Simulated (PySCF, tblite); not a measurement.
**C4H8B3Br: geometry, infrared bands and NMR shifts**

Aim: predict the infrared bands and NMR shifts of C4H8B3Br (`BB(C#CC)CBBr`).

Computed with tblite 0.8.0 and PySCF 2.14.0, with density-fitted response routines of our own, on a single molecule in the gas phase. Atoms are numbered from 0 throughout.

### Step 1. The starting structure

16 atoms, charge 0, multiplicity 1; geometry from: force field or distance geometry start.

Bonds of the start (Å): B0–B1 1.66, B1–C2 1.55, C2–C3 1.20, C3–C4 1.48, B1–C5 1.59, C5–B6 1.59, B6–Br7 2.01, B0–H8 1.20, B0–H9 1.19, C4–H10 1.12, C4–H11 1.11, C4–H12 1.10, C5–H13 1.10, C5–H14 1.11, B6–H15 1.21.

### Step 2. Optimising the geometry with GFN2-xTB

Job settings and geometry (Å):

```
{"job": {"kind": "relax", "xc": "GFN2-xTB", "basis": "xTB"}, "charge": 0, "multiplicity": 1}
B     -0.673000    -2.008400    -1.679000
B     -0.563900    -0.995500    -0.374600
C      0.721400    -0.209100    -0.016200
C      1.720100     0.411500     0.232800
C      2.974200     1.131600     0.561500
C     -1.910600    -0.485500     0.291100
B     -1.781000     0.969100     0.914800
Br    -2.691800     2.441800    -0.114200
H      0.088000    -2.936100    -1.650200
H     -0.926400    -1.620300    -2.777900
H      2.616500     1.967200     1.218500
H      3.464900     1.504800    -0.358400
H      3.673300     0.472500     1.097800
H     -2.658000    -0.462500    -0.520300
H     -2.282200    -1.222400     1.037600
H     -1.779200     1.050200     2.125200
```

Launch:

```bash
$ OMP_NUM_THREADS=1 python probes_run.py task.json out
```

This one command runs all jobs of the session in turn.

Output:

```text
step      E/eV     max force
  0    -553.37450    2.060
  1    -553.55809    3.953
  2    -553.91517    1.226
  3    -554.03955    0.678
  4    -554.08402    0.577
  5    -554.11692    0.377
  6    -554.13057    0.372
  7    -554.14456    0.258
  8    -554.15249    0.212
  9    -554.16074    0.228
 10    -554.16885    0.260
 11    -554.17738    0.271
 12    -554.18559    0.259
 13    -554.19206    0.237
 14    -554.19687    0.215
 15    -554.20211    0.171
 16    -554.20799    0.200
 17    -554.21456    0.198
 18    -554.22149    0.243
 19    -554.22725    0.217
 20    -554.23123    0.167
 21    -554.23399    0.132
 22    -554.23588    0.142
 23    -554.23771    0.129
 24    -554.23956    0.117
 25    -554.24110    0.120
 26    -554.24224    0.089
 27    -554.24321    0.090
 28    -554.24416    0.073
 29    -554.24488    0.058
 30    -554.24529    0.049
 31    -554.24558    0.045
 32    -554.24593    0.056
 33    -554.24645    0.069
 34    -554.24709    0.070
 35    -554.24772    0.053
 36    -554.24822    0.048
 37    -554.24860    0.044
 38    -554.24893    0.044
 39    -554.24924    0.040
 40    -554.24952    0.037
 41    -554.24977    0.040
 42    -554.25002    0.041
 43    -554.25033    0.045
 44    -554.25074    0.051
 45    -554.25128    0.054
 46    -554.25179    0.063
 47    -554.25212    0.042
 48    -554.25233    0.040
 49    -554.25249    0.035
 50    -554.25274    0.035
 51    -554.25298    0.043
 52    -554.25320    0.039
 53    -554.25335    0.027
 54    -554.25354    0.037
 55    -554.25381    0.048
 56    -554.25412    0.044
 57    -554.25438    0.032
 58    -554.25457    0.035
 59    -554.25477    0.036
 60    -554.25503    0.044
 61    -554.25537    0.049
 62    -554.25567    0.041
 63    -554.25587    0.038
 64    -554.25607    0.038
 65    -554.25631    0.048
 66    -554.25660    0.050
 67    -554.25685    0.036
 68    -554.25702    0.030
 69    -554.25717    0.029
 70    -554.25740    0.043
 71    -554.25775    0.061
 72    -554.25823    0.062
 73    -554.25871    0.049
 74    -554.25912    0.047
 75    -554.25947    0.048
 76    -554.25977    0.042
 77    -554.26007    0.040
 78    -554.26032    0.033
 79    -554.26048    0.028
 80    -554.26058    0.026
 81    -554.26067    0.029
 82    -554.26079    0.031
 83    -554.26091    0.035
 84    -554.26103    0.023
 85    -554.26115    0.028
 86    -554.26133    0.045
 87    -554.26170    0.061
 88    -554.26223    0.063
 89    -554.26284    0.058
 90    -554.26336    0.050
 91    -554.26380    0.055
 92    -554.26427    0.088
 93    -554.26482    0.083
 94    -554.26544    0.056
 95    -554.26575    0.043
 96    -554.26591    0.046
 97    -554.26611    0.043
 98    -554.26668    0.032
 99    -554.26702    0.037
100    -554.26747    0.054
101    -554.26776    0.039
102    -554.26804    0.057
103    -554.26832    0.044
104    -554.26857    0.143
105    -554.26879    0.086
106    -554.26896    0.052
107    -554.26924    0.036
108    -554.26947    0.051
109    -554.26991    0.070
110    -554.27051    0.081
111    -554.27125    0.070
112    -554.27192    0.065
113    -554.27252    0.071
114    -554.27329    0.079
115    -554.27462    0.085
116    -554.27239    0.247
117    -554.27757    0.134
118    -554.27920    0.097
119    -554.27954    0.226
120    -554.28252    0.073
121    -554.28391    0.080
122    -554.28698    0.162
123    -554.28996    0.077
124    -554.29477    0.081
125    -554.29696    0.089
126    -554.29777    0.057
127    -554.29814    0.093
128    -554.29863    0.061
129    -554.29896    0.026
130    -554.29923    0.038
131    -554.29931    0.031
132    -554.29938    0.019
133    -554.29942    0.014
134    -554.29944    0.015
135    -554.29947    0.014
136    -554.29950    0.012
137    -554.29953    0.011
138    -554.29956    0.013
139    -554.29959    0.016
140    -554.29964    0.019
141    -554.29971    0.025
142    -554.29979    0.028
143    -554.29987    0.026
144    -554.29996    0.024
145    -554.30007    0.028
146    -554.30017    0.030
147    -554.30029    0.031
148    -554.30037    0.018
149    -554.30042    0.018
150    -554.30045    0.018
151    -554.30049    0.016
152    -554.30053    0.021
153    -554.30056    0.016
154    -554.30058    0.009
```

Step by step: (not every step is listed)

```tsv
step	energy from step 0 (eV)	largest force (eV/Å)
0	0.0000	2.0596
1	-0.1836	3.9531
2	-0.5407	1.2257
3	-0.6650	0.6776
4	-0.7095	0.5766
5	-0.7424	0.3769
6	-0.7561	0.3724
7	-0.7701	0.2581
8	-0.7780	0.2116
22	-0.8614	0.1418
36	-0.8737	0.0475
50	-0.8782	0.0347
64	-0.8816	0.0380
78	-0.8858	0.0335
92	-0.8898	0.0882
106	-0.8945	0.0524
120	-0.9080	0.0734
134	-0.9249	0.0153
148	-0.9259	0.0181
149	-0.9259	0.0185
150	-0.9259	0.0177
151	-0.9260	0.0164
152	-0.9260	0.0214
153	-0.9261	0.0160
154	-0.9261	0.0090
```

Distances of close pairs at the start and the end, largest changes first:

```tsv
bond	before (Å)	after (Å)	change (Å)
B6–Br7	2.014	1.873	-0.142
B1–C2	1.549	1.500	-0.049
B6–H15	1.213	1.174	-0.039
C3–C4	1.483	1.444	-0.039
B1–C5	1.586	1.619	+0.033
C5–B6	1.588	1.556	-0.032
C4–H10	1.122	1.090	-0.031
B0–H8	1.200	1.173	-0.027
```

The end geometry stands in the next job.

### Step 3. Harmonic vibrations with GFN2-xTB

Job settings and geometry (Å):

```
{"job": {"kind": "ir", "xc": "GFN2-xTB", "basis": "xTB"}, "charge": 0, "multiplicity": 1}
B     -0.726499    -1.456636    -1.860646
B     -0.504089    -0.733652    -0.413717
C      0.797004    -0.129251     0.023207
C      1.851275     0.356334     0.363942
C      3.107334     0.937434     0.774835
C     -1.738171    -0.583777     0.623569
B     -2.243497     0.875753     0.439082
Br    -3.537857     1.271212    -0.855229
H     -0.557789    -2.604137    -2.034817
H     -1.097424    -0.859913    -2.799956
H      2.937431     1.756980     1.473570
H      3.651743     1.311774    -0.092477
H      3.714137     0.177205     1.267290
H     -2.499084    -1.332264     0.398308
H     -1.356599    -0.754334     1.630402
H     -1.805513     1.776217     1.051227
```

Output:

```text
mode    cm-1     km/mol
  1     -15.7      0.13
  2      18.0      1.05
  3      47.1      1.74
  4      79.3      1.26
  5     111.0      2.11
  6     139.2      0.58
  7     178.4      5.47
  8     254.6      1.85
  9     280.6      2.16
 10     292.0      6.02
 11     331.1      1.67
 12     380.8      2.39
 13     414.0      1.80
 14     564.5      1.89
 15     620.1     10.93
 16     639.9      5.21
 17     695.5     58.10
 18     748.3    176.87
 19     836.2      1.39
 20     919.5    109.04
 21     946.7     32.22
 22    1002.3    105.68
 23    1003.8     43.67
 24    1025.8     13.65
 25    1047.5    114.28
 26    1092.6     44.74
 27    1130.7    281.88
 28    1168.9      7.42
 29    1243.3      8.76
 30    1383.9      2.15
 31    1446.6      7.39
 32    1450.7      7.23
 33    1471.9      4.50
 34    2297.2    256.66
 35    2615.4     85.69
 36    2621.6     70.96
 37    2633.1    119.48
 38    2979.7     38.86
 39    2987.1     11.51
 40    2996.8     21.62
 41    2997.8     17.76
 42    3005.9     25.26
```

The strongest bands and the atoms that carry them (share of the mass-weighted mode):

```tsv
cm⁻¹	km/mol	atoms
748	176.9	B0 29 %, H8 28 %, H9 27 %
920	109.0	B1 26 %, C5 19 %, C4 13 %
1002	105.7	C5 29 %, B6 16 %, H15 12 %, B1 11 %
1048	114.3	H14 37 %, B1 19 %
1131	281.9	H15 44 %, B6 27 %, H13 10 %
2297	256.7	C3 52 %, C2 46 %
2615	85.7	H9 51 %, H8 44 %
2633	119.5	H8 48 %, H9 41 %, B0 11 %
```

### Step 4. Nuclear shieldings: PBE0/pcSseg-1

Settings changed since step 3:

```diff
@@ -1,2 +1,2 @@
-{"job": {"kind": "ir", "xc": "GFN2-xTB", "basis": "xTB"}, "charge": 0, "multiplicity": 1}
+{"job": {"kind": "nmr", "xc": "PBE0", "basis": "pcSseg-1"}, "charge": 0, "multiplicity": 1}
 B     -0.726499    -1.456636    -1.860646
```

Method: GIAO PBE0/pcSseg-1 NMR shielding, non-relativistic, gas phase.

Output:

```text
coarse grid: 63368 points
cycle   1  E = -2804.9244760414  dE = -4.174e-01  |g| = 8.042e-01  |ddm| = 3.937e+00
cycle   2  E = -2804.8985877675  dE =  2.589e-02  |g| = 6.453e-01  |ddm| = 1.008e+00
cycle   3  E = -2804.9503720262  dE = -5.178e-02  |g| = 3.685e-01  |ddm| = 7.848e-01
cycle   4  E = -2804.9840765485  dE = -3.370e-02  |g| = 8.960e-02  |ddm| = 3.187e-01
cycle   5  E = -2804.9859694822  dE = -1.893e-03  |g| = 1.532e-02  |ddm| = 9.093e-02
cycle   6  E = -2804.9860309712  dE = -6.149e-05  |g| = 4.616e-03  |ddm| = 2.253e-02
cycle   7  E = -2804.9860369810  dE = -6.010e-06  |g| = 1.295e-03  |ddm| = 6.526e-03
final grid: 134512 points
cycle   8  E = -2804.9860277490  dE =  2.015e-07  |g| = 1.572e-03  |ddm| = 4.124e-03
cycle   9  E = -2804.9860271658  dE =  5.832e-07  |g| = 2.110e-03  |ddm| = 4.587e-03
cycle  10  E = -2804.9860284383  dE = -1.272e-06  |g| = 3.542e-04  |ddm| = 2.649e-03
cycle  11  E = -2804.9860284703  dE = -3.200e-08  |g| = 5.594e-05  |ddm| = 3.021e-04
cycle  12  E = -2804.9860284712  dE = -8.718e-10  |g| = 8.978e-06  |ddm| = 6.440e-05
converged SCF energy = -2804.9860284712

GIAO shielding tensors (ppm)
atom      isotropic    diamagn.    paramagn.     s11        s22        s33       span
  0 B       -2.901     197.203    -200.104   -112.978    -30.318    134.593    247.571
  1 B       18.819     194.941    -176.123    -84.664     14.027    127.094    211.757
  2 C       92.157     255.620    -163.463     -2.287      2.702    276.057    278.344
  3 C       23.139     277.021    -253.882    -23.348      7.048     85.716    109.064
  4 C      178.193     252.922     -74.729    171.854    173.233    189.492     17.639
  5 C      130.028     256.142    -126.114     51.600    149.203    189.280    137.680
  6 B       22.718     191.288    -168.569    -37.247     -3.808    109.210    146.456
  7 Br    2017.556    3123.488   -1105.932   1318.139   2010.544   2723.986   1405.846
  8 H       22.110      29.929      -7.819     11.027     25.417     29.885     18.858
  9 H       22.151      30.100      -7.949      9.843     26.071     30.539     20.696
 10 H       29.170      29.597      -0.427     24.414     27.809     35.286     10.872
 11 H       29.223      28.220       1.003     24.585     27.480     35.603     11.017
 12 H       29.168      27.633       1.534     24.906     27.326     35.271     10.365
 13 H       28.337      30.630      -2.293     26.031     27.160     31.820      5.788
 14 H       28.508      32.340      -3.832     25.221     27.832     32.472      7.251
 15 H       24.118      29.506      -5.388     20.428     23.769     28.157      7.729
```

It took 74 s on 1 thread of Arm Neoverse N1, shared host; peak memory 1 GiB.

The references, computed at this level on geometries of the same kind, shield at (ppm): 1H TMS 31.72, 13C TMS 186.9, 11B BF3·OEt2 100.1, 79Br HBr 2622. Their shielding less the atom's gives the shift. The references are single molecules in the gas phase. Atoms listed in one row are averaged.

```tsv
atoms	environment	σ (ppm)	δ (ppm)	δ scaled to CDCl3
C3	alkyne carbon	23.1	163.8	157.9
C2	alkyne carbon	92.2	94.8	90.6
C5	sp3 CH2 bonded to 2 B	130.0	56.9	53.6
C4	propargylic methyl carbon	178.2	8.7	6.6
H8, H9	hydrogen on a boron bonded to B	22.13	9.59	–
H15	hydrogen on a boron bonded to C, Br	24.12	7.60	–
H13, H14	hydrogen on an sp3 CH2 bonded to 2 B	28.42	3.29	3.21
H10, H11, H12	hydrogen on a propargylic methyl carbon	29.19	2.53	2.49
B0	boron bonded to B, 2 H	-2.9	103.0	–
B1	boron bonded to 2 C, B	18.8	81.2	–
B6	boron bonded to C, Br, H	22.7	77.3	–
Br7	bromine bonded to B	2018	604	–
```

The scaled column applies a straight-line fit of computed shieldings to shifts measured in CDCl3, with any fitted terms for Cl, Br or S neighbours (root-mean-square error 0.16 ppm for H, 1.9 ppm for C).

Charges from the same density, by scheme (e):

```tsv
atoms	Mulliken	IAO	Hirshfeld	ESP fit
B0	-0.01	-0.06	0.09	0.24
B1	0.27	0.14	0.12	0.21
C2	-0.18	-0.16	-0.14	-0.45
C3	-0.28	0.02	-0.01	0.27
C4	-0.17	-0.44	-0.09	-0.57
C5	-0.58	-0.52	-0.21	-0.26
B6	0.26	0.05	0.14	0.14
Br7	-0.21	0.00	-0.03	-0.10
```

Mayer bond orders: B0–B1 1.05, B1–C2 1.08, C2–C3 2.52, C3–C4 1.20, B1–C5 0.92, C5–B6 1.04, B6–Br7 1.18.

Orbitals, density, ELF and potential are computed afterwards from the orbital file.

Frontier orbitals at PBE0/pcSseg-1, with the share of their density that lies nearest to each atom:

```tsv
orbital	energy (eV)	lies on
HOMO	-7.26	C3 30 %; C2 22 %; B0, B1 about 9 % each
LUMO	-2.12	B1 27 %; B6 21 %; C3 13 %
```

ELF in a plane through or near 6 of the atoms.

Ten even steps from '0' (0.00) to '9' (1.00):
```
0000000000000000000000000000
0000000000000000000000000000
0000000000000000000000000000
0000000000000015520000000000
0000000000000289972001000000
0000001000000299983123310000
0000399910000037720334430000
0000799930231002543323431000
0000389845775202787101320000
0000251183485764863000100000
0000363293277880451000000000
0000145356884862573000000000
0000001015665459962000000000
0000000002321036131000000000
0000000000000003898400000000
0000000000000017999510000000
0000000000000005998200000000
0000000000000000221000000000
0000000000000000000000000000
0000000000000000000000000000
```
The map spans 12.9 Å across and 11.0 Å up, centred on the molecule. Atoms in the plane (x, y in Å): B0 (1.5, -2.0), B1 (0.8, -0.6), C2 (-0.7, -0.3), C3 (-1.9, -0.2), C4 (-3.3, 0.1), H10 (-3.5, 1.1).

On the surface of density 0.002 e/bohr³ the electrostatic potential runs from -0.60 V near C2 to 1.21 V near B0.

### Step 5. Results

| quantity | value |
| --- | --- |
| strongest single infrared mode (GFN2-xTB) | 1131 cm⁻¹, 282 km/mol |
| zero-point energy (GFN2-xTB) | 68.8 kcal/mol |
| 13C shifts against TMS (PBE0/pcSseg-1) | 163.8, 94.8, 56.9, 8.7 ppm |
| 1H shifts against TMS (PBE0/pcSseg-1, means over atoms taken as alike) | 9.59, 7.60, 3.29, 2.53 ppm |
| 11B shifts against BF3·OEt2 (PBE0/pcSseg-1) | 103.0, 81.2, 77.3 ppm |
| 79Br shifts against HBr (PBE0/pcSseg-1) | 604 ppm |
| surface potential, least and greatest | -0.60 V and 1.21 V |

**Reading.** Relaxing lowered the energy by 0.926 eV in 154 steps; the close pair that moved most is B6–Br7, from 2.014 to 1.873 Å. The lowest mode is slightly imaginary (16i cm⁻¹), a soft motion within the noise of the Hessian, so the minimum is not strictly shown. The strongest single mode, at 1131 cm⁻¹, moves mainly H15 and B6. GFN2-xTB is a fitted tight-binding method: band positions and strengths are rough. Its intensities can rank the bands wrongly. At PBE0/pcSseg-1: Shielding is most anisotropic at Br7 (span 1406 ppm, paramagnetic term -1106 ppm). At PBE0/pcSseg-1, counted by nearest atom on the grid, the HOMO lies on C3 30 %; C2 22 %, the LUMO on B1 27 %; B6 21 %. Spin-orbit coupling is left out, which matters for shieldings and couplings at and beside the heavy atoms.
